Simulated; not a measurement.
**Monolayer HfS2 (1T type, a generated structure): simulated STM**

Aim: relax monolayer HfS2 (1T type, a generated structure), then simulate its STM images at several biases.

Method: DFT PBE+D3(BJ), scalar-relativistic, plane waves, PAW.

### 1 The system as given

It takes space group P-3m1 (No. 164, trigonal). Conventional cell: a = 3.784 Å, b = 3.784 Å, c = 23.209 Å, α = 90.00°, β = 90.00°, γ = 120.00°. Hf (site symmetry -3m) is surrounded by 6 S at 2.71 Å. S (site symmetry 3m) is surrounded by 3 Hf at 2.71 Å.

Structure file:

```
CELL_PARAMETERS angstrom
3.78359 0.00000 0.00000
-1.89179 3.27668 0.00000
0.00000 0.00000 23.20909
ATOMIC_POSITIONS crystal
Hf 0.00000 0.00000 0.50000
S 0.33333 0.66667 0.56913
S 0.66667 0.33333 0.43087
```

Free-standing sheet.

### 2 Relaxing the sheet and its cell in the plane

Contents of input.yaml:

```yaml
crystal:
  lattice:
    - [3.783588, 0.0, 0.0]
    - [-1.891794, 3.27668333, 0.0]
    - [0.0, 0.0, 23.2090921442]
  atoms:
    - { symbol: Hf, position: [0.0, 0.0, 0.5] }
    - { symbol: S, position: [0.33333333, 0.66666667, 0.5691343747] }
    - { symbol: S, position: [0.66666667, 0.33333333, 0.4308656253] }
basis:
  ecutwfc: 420.0
  fft_grid_basis: typed
kpoints:
  mp_grid: { grid: [12, 12, 1] }
hamiltonian:
  xc: pbe
  dispersion: d3bj
scf:
  occupations: { method: gaussian, width: 0.05 }
output:
  forces: true
  eigenvalues: true
  stress: true
efield:
  axis: 3
  dipole_correction: true
  ramp_width: 0.04
relax:
  adjacent_minimum: "off"
  f_tol: 0.02
  max_steps: 60
  cell: { fix: [c, alpha, beta], stress_tol: 0.05 }
```

Launch:

```
$ dft run input.yaml --threads 1 --pin off --max-ram 2211MiB --backend cpu --events-out ev --progress --plain --runs-dir out
```

Log:

```text
Warning: RAYON_NUM_THREADS=1 ignored (pool sized by the plan → 1); use --threads N
Engine: dft, x86_64-unknown-linux-gnu
Pseudopotentials: kind: paw
Pseudopotential: Hf, paw, valence charge 26, recommended cutoff 420 eV (normal), Hf.paw
Pseudopotential: S, paw, valence charge 6, recommended cutoff 420 eV (normal), S.paw
Functional definition: PBE
  parameter kappa = 0.804
  parameter beta = 0.06672455060314922
  exchange = pbe_x(kappa = kappa, mu = beta*pi^2/3)
  correlation = pbe_c(beta = beta)
Crystal: 3 atoms, lattice volume = 287.737 Å³
Basis set: ecut = 420 eV, 5645 PW (Γ), exchange–correlation on 54×54×320 points (8 copies of the dense FFT grid, shifted against one another)
Bands: 23, of which v1, the nominal top of the filled ones, is band 19 counted from 1 (18 counted from 0)
Symmetry: 6 space group operations
k-points: 19 of 144 (time reversal used)
Non-local potential: Hf, projectors of the file, l = 0: 3, l = 1: 2, l = 2: 2, l = 3: 3
Non-local potential: S, projectors of the file, l = 0: 2, l = 1: 2, l = 2: 2
PAW form: soft (Blöchl's): semilocal exchange-correlation on the pseudo side does not see the compensation charge
PAW one-centre angular grid: Hf, 590 points (default); XC on 64 Gauss nodes
PAW one-centre angular grid: S, 110 points (default); XC on 64 Gauss nodes
Initial density: superposition of atomic densities (neutral atoms: chi_scale 0, normalization atom), corrected by the library's trained network
Initial wavefunctions: pseudopotential atomic-orbital guess
Functional: x = pbe(κ = 0.804, μ = 0.2195149727645171), c = pbe(β = 0.06672455060314922)
SCF iter   1: F=—  HF=-17530.259115 eV  |F-HF|=—  |Δ(HF+E_count)|=         —  Δρ=8.58e-4  dr2=2.52e-3  ethr=1.77e-3  p=0.000 e·Å  D=1.59e-14 V/Å  ΔV_dip=-0.00 eV  dr2_dipole=2.96e-9  V_vac-E_F(+/−)=5.83/5.83 eV  ⟨swp⟩=7.5  Hψ=2095  notcnv=0
efield: sawtooth ramp at fractional position 0.9800 (placed from the atoms, in the widest stretch of the axis that holds none; the zero of the levels goes with the place), width 0.0400; the density the first Hamiltonian is built on has a dipole p = 0.000 e·Å; the dipole correction subtracts the counter field D = 1.59e-14 V/Å, which shifts the + side's vacuum level by -0.00 eV against the − side's; the planar-averaged density in the ramp window peaks in size at 5.9e-7 e/Å³
preconditioner: auto → Resta (q_TF=auto, 1.947 Å⁻¹)  ε∞=2.1  [insulator: Δε(μ)=1.097 eV  Ē_g=11.358 eV  σ=0.050 eV  W_gap=1.00  n_scr=32 (ndim 8)  ℏωp=12.0 eV  f_vac=0.719  D(μ)=0.00/eV (n_scr^D=0)  ε∞_Penn≈2.1  vacuum switching on, ρ_ref=9.4e-3 e/Å³]
SCF iter   2: F=—  HF=-17530.259176 eV  |F-HF|=—  |Δ(HF+E_count)|=   6.10e-5  Δρ=3.69e-4  dr2=5.42e-4  ethr=6.64e-6  p=0.000 e·Å  D=1.56e-5 V/Å  ΔV_dip=-0.00 eV  dr2_dipole=1.16e-8  V_vac-E_F(+/−)=5.89/5.89 eV  ⟨swp⟩=2.3  Hψ=999  notcnv=0
SCF iter   3: F=—  HF=-17530.259572 eV  |F-HF|=—  |Δ(HF+E_count)|=   3.96e-4  Δρ=2.29e-4  dr2=2.13e-4  ethr=1.43e-6  p=-0.000 e·Å  D=-1.84e-5 V/Å  ΔV_dip=0.00 eV  dr2_dipole=2.92e-8  V_vac-E_F(+/−)=5.93/5.93 eV  ⟨swp⟩=2.2  Hψ=609  notcnv=0
SCF iter   4: F=—  HF=-17530.259827 eV  |F-HF|=—  |Δ(HF+E_count)|=   2.56e-4  Δρ=5.14e-5  dr2=1.14e-5  ethr=5.61e-7  p=0.000 e·Å  D=2.76e-5 V/Å  ΔV_dip=-0.00 eV  dr2_dipole=5.65e-8  V_vac-E_F(+/−)=5.95/5.95 eV  ⟨swp⟩=2.1  Hψ=560  notcnv=0
SCF iter   5: F=—  HF=-17530.259910 eV  |F-HF|=—  |Δ(HF+E_count)|=   8.31e-5  Δρ=2.09e-5  dr2=2.40e-6  ethr=3.00e-8  p=-0.000 e·Å  D=-6.87e-5 V/Å  ΔV_dip=0.00 eV  dr2_dipole=3.59e-7  V_vac-E_F(+/−)=5.96/5.96 eV  ⟨swp⟩=2.6  Hψ=827  notcnv=0
SCF iter   6: F=—  HF=-17530.259910 eV  |F-HF|=—  |Δ(HF+E_count)|=   1.64e-8  Δρ=1.27e-5  dr2=1.83e-6  ethr=6.32e-9  p=0.000 e·Å  D=6.97e-5 V/Å  ΔV_dip=-0.00 eV  dr2_dipole=3.65e-7  V_vac-E_F(+/−)=5.96/5.96 eV  ⟨swp⟩=2.0  Hψ=720  notcnv=0
SCF iter   7: F=—  HF=-17530.259910 eV  |F-HF|=—  |Δ(HF+E_count)|=   2.83e-7  Δρ=5.02e-6  dr2=5.50e-8  ethr=2.63e-10  p=-0.000 e·Å  D=-3.18e-7 V/Å  ΔV_dip=0.00 eV  dr2_dipole=5.62e-12  V_vac-E_F(+/−)=5.96/5.96 eV  ⟨swp⟩=4.9  Hψ=2228  notcnv=0
SCF iter   8: F=-17530.259911 eV  HF=-17530.259911 eV  |F-HF|=1.50e-8  |Δ(HF+E_count)|=   1.28e-7  Δρ=2.24e-6  dr2=1.11e-8  ethr=1.45e-10  p=-0.000 e·Å  D=-3.36e-8 V/Å  ΔV_dip=0.00 eV  dr2_dipole=7.18e-16  V_vac-E_F(+/−)=5.96/5.96 eV  ⟨swp⟩=4.5  Hψ=1606  notcnv=0
SCF 1 converged in 8 iterations: F = -17530.259911 eV  dr2 = 1.11e-8
relax step   1: F+E_penalty+E_count = -17530.25991058 eV  Δ(F+E_penalty+E_count) = +0.000e0 eV  max|allowed force component| = 2.105e0 eV/Å  Δτ_max = 0.0000 Å  P = -3.426 GPa  Ω = 287.737 Å³  fix = [c, alpha, beta]  reactions: c -3.762 GPa  (8 SCF iters, dr2 threshold 1.00e-7 eV, accepted)
[... 19 lines left out ...]
relax step   2: F+E_penalty+E_count = -17530.81264980 eV  Δ(F+E_penalty+E_count) = -5.527e-1 eV  max|allowed force component| = 9.230e-2 eV/Å  Δτ_max = 0.1961 Å  P = -0.927 GPa  Ω = 280.971 Å³  energy of the carried Pulay correction = +1.927e-4 eV  fix = [c, alpha, beta]  reactions: c -0.150 GPa  (9 SCF iters, dr2 threshold 3.00e-7 eV, accepted)
[... 13 lines left out ...]
relax step   3: F+E_penalty+E_count = -17530.88133723 eV  Δ(F+E_penalty+E_count) = -6.869e-2 eV  max|allowed force component| = 1.705e-1 eV/Å  Δτ_max = 0.0240 Å  P = +0.060 GPa  Ω = 265.989 Å³  energy of the carried Pulay correction = +6.361e-4 eV  fix = [c, alpha, beta]  reactions: c +0.292 GPa  (7 SCF iters, dr2 threshold 3.00e-7 eV, accepted)
[... 13 lines left out ...]
relax step   4: F+E_penalty+E_count = -17530.88579752 eV  Δ(F+E_penalty+E_count) = -4.460e-3 eV  max|allowed force component| = 3.353e-2 eV/Å  Δτ_max = 0.0275 Å  P = -0.015 GPa  Ω = 262.564 Å³  energy of the carried Pulay correction = +7.409e-4 eV  fix = [c, alpha, beta]  reactions: c -0.061 GPa  (7 SCF iters, dr2 threshold 3.00e-7 eV, accepted)
[... 12 lines left out ...]
relax step   5: F+E_penalty+E_count = -17530.88593560 eV  Δ(F+E_penalty+E_count) = -1.381e-4 eV  max|allowed force component| = 7.003e-4 eV/Å  Δτ_max = 0.0044 Å  P = -0.001 GPa  Ω = 263.085 Å³  energy of the carried Pulay correction = +7.248e-4 eV  fix = [c, alpha, beta]  reactions: c -0.000 GPa  (6 SCF iters, dr2 threshold 7.03e-8 eV, accepted)
[... 14 lines left out ...]
relax step   6: F+E_penalty+E_count = -17530.88519228 eV  Δ(F+E_penalty+E_count) = +7.433e-4 eV  max|allowed force component| = 9.611e-4 eV/Å  Δτ_max = 0.0000 Å  P = -0.001 GPa  Ω = 263.085 Å³  fix = [c, alpha, beta]  reactions: c +0.000 GPa  stress off target by 1.19e-3 GPa on what of the cell is left free  SCF on the basis re-selected at this cell (its energy is not comparable with the rows above)  (8 SCF iters)
basis re-selected at this cell: Δ(F+E_penalty+E_count) = +7.433e-4 eV, ΔP = -0.000 GPa vs the last step (what re-selecting the basis moved, of the pressure what is left beyond the Pulay correction that the steps carried, after the strain that the cell walked since its last selection, with what the two solves' SCF thresholds leave and, on support functions, any second-order correction that the steps lacked; it is no measure of the basis error at this ecutwfc). The dense FFT grid was sized anew with the basis: this SCF ran on 25×25×160 points, the steps before it on 27×27×160, so part of this shift can come from that change (see relax.cell in the input reference). This SCF's stress stands 1.19e-3 GPa from its target on what of the cell is left free (relax.cell.stress_tol is 5.00e-2 GPa) and its largest allowed force component is 9.61e-4 eV/Å (relax.f_tol is 2.00e-2 eV/Å): within both
SCF converged after 8 iterations
Free energy (F): -17530.885192 eV
Harris-Foulkes:  -17530.885192 eV  (|F-HF|=1.09e-11)
Internal energy: -17530.885192 eV  (E = F + TS)
E sigma→0 (E₀):  -17530.885192 eV
Fermi energy:    -1.841635 eV
Dipole field:    D = -0.000003 V/Å  (p = -0.000004 e·Å, saw-weighted, corrected)
Work function:   Φ+ = 5.7321 eV   Φ− = 5.7320 eV
Levels:          The Fermi level and band energies are counted from a zero that moves with the ramp; work functions are not
--- Per-component energies (eV) ---
  E_band       = -641.692471
  E_kinetic    = 634.097658
  E_local      = -39067.210929  (includes V_loc(G=0)·N_el)
  E_nonlocal   = -1186.863077
  E_hartree    = 19001.843062
  E_xc         = -493.946853
  E_vxc        = -440.553370  (∫ρ·V_xc dr)
  E_paw        = -8127.415194  (= ΣΔE_a)
  E_vpaw       = 1415.151002  (= ΣTr[D̂ρ^β])
  E_aug_tail   = 0.000002  (compensation charges beyond the density's cutoff)
  E_efield     = 0.000000  (sawtooth field / dipole correction)
  E_vefield    = -0.000000  (∫n·V_field dr)
  E_ewald      = 11709.296000
  E_disp       = -0.685861  (pairwise vdW)
  E_smearing   = -0.000000  (= −TS)
  E_closure    = 0.000000  (closes the sum)
  Σ components = -17530.885192   (vs F -17530.885192, Δ=0.00e0)
--- Forces (eV/Å), atoms counted from 1 ---
  atom   1  Hf     0.00000000    -0.00000000     0.00008233
  atom   2  S      0.00000000     0.00000000     0.00087945
  atom   3  S      0.00000000    -0.00000000    -0.00096077
  max |Σ_I F_I| component: 1.01e-6 eV/Å
--- Stress (GPa, compression-positive) ---
       -0.001185       0.000000      -0.000000
        0.000000      -0.001185       0.000000
       -0.000000       0.000000       0.000148
  P = ⅓ Tr σ = -0.0007 GPa (-0.007 kbar)
--- Band table (eV; the first three rows and the last of 19) ---
  k-point 0: bands = ["-64.3677", "-33.0507", "-32.9393", "-32.9393", "-15.3303", "-14.5178", "-14.3267", "-14.3061", "-14.3061", "-14.2978", "-14.2978", "-14.2865", "-13.7237", "-6.5741", "-5.0653", "-5.0653", "-3.3740", "-2.4461", "-2.4461", "-0.3890", "-0.3890", "0.3153", "2.8612"]
  k-point 1: bands = ["-64.3673", "-33.0481", "-32.9529", "-32.9423", "-15.2531", "-14.5105", "-14.3260", "-14.3052", "-14.3022", "-14.2984", "-14.2980", "-14.2881", "-13.7348", "-6.4831", "-5.2500", "-5.0229", "-3.2015", "-2.9620", "-2.6491", "-0.3653", "-0.1345", "0.4732", "2.7893"]
  k-point 2: bands = ["-64.3661", "-33.0409", "-32.9900", "-32.9507", "-15.0408", "-14.4892", "-14.3240", "-14.3026", "-14.3014", "-14.2987", "-14.2922", "-14.2845", "-13.7658", "-6.2389", "-5.5745", "-4.9199", "-3.9710", "-3.0337", "-2.9708", "-0.5327", "0.3875", "0.8395", "2.4352"]
  k-point 18: bands = ["-64.3601", "-33.0775", "-33.0775", "-33.0061", "-14.3990", "-14.3990", "-14.3145", "-14.3131", "-14.3059", "-14.3059", "-14.2903", "-13.7527", "-13.7527", "-6.2031", "-5.9109", "-5.9108", "-4.3483", "-4.3483", "-4.2669", "0.3756", "1.1672", "1.1672", "3.4922"]
--- Relaxed structure (5 steps of the walk, 5 accepted, 1 SCFs on fresh bases) ---
  F+E_penalty+E_count = -17530.88519228 eV   max|allowed force component| = 9.611e-4 eV/Å   (the final SCF, on the basis selected at the relaxed cell)
  cell:  # Å, volume = 263.0852 Å³
    - [3.6178771255589717, -4.120743718999688e-33, -2.062195735314067e-128]
    - [-1.8089385627794858, 3.1331734985046924, -2.8755167609083695e-129]
    - [-1.2649815679476465e-127, -9.340133209632418e-128, 23.2090921442]
  atoms:
    - { symbol: Hf, position: [5.569562040583042e-34, 2.089842144778481e-34, 0.4999998628665554] }
    - { symbol: S, position: [0.3333333333333333, 0.6666666666666666, 0.5627137608979376] }
    - { symbol: S, position: [0.6666666666666666, 0.3333333333333333, 0.43728637623550715] }
```

Wall time 71 s (1 thread of Intel Xeon Platinum 8488C (Sapphire Rapids), shared host); peak memory 0.54 GiB.

Relaxation path:

```csv
step,energy from step 1 (eV/cell),largest force component (eV/Å)
1,0.0000,2.1045
2,-0.5527,0.0923
3,-0.6214,0.1705
4,-0.6259,0.0335
5,-0.6260,0.0007
6,-0.6253,0.0010
```

Step 1 is the start. Step 6 repeats the geometry before it on a plane-wave basis chosen anew for that cell, so its energy need not be comparable with the rows above.

|  | before | after | change |
| --- | --- | --- | --- |
| a (Å) | 3.784 | 3.618 | -4.4 % |
| b (Å) | 3.784 | 3.618 | -4.4 % |
| γ (°) | 120.00 | 120.00 | +0.0 % |
| thickness between outer atoms (Å) | 3.209 | 2.911 | -9.3 % |

The cell repeats along c, and a dipole correction in the vacuum removes the field between the copies.

From the log: gap on the mesh 1.21 eV.

### 3 The cell for the images

Clean surface before relaxation. Its planes from the bottom up:

```tsv
plane	atoms per cell	height over the lowest (Å)
1	S	0.00
2	Hf	1.46
3	S	2.91
```

(Part 1 of 2 ends here.)
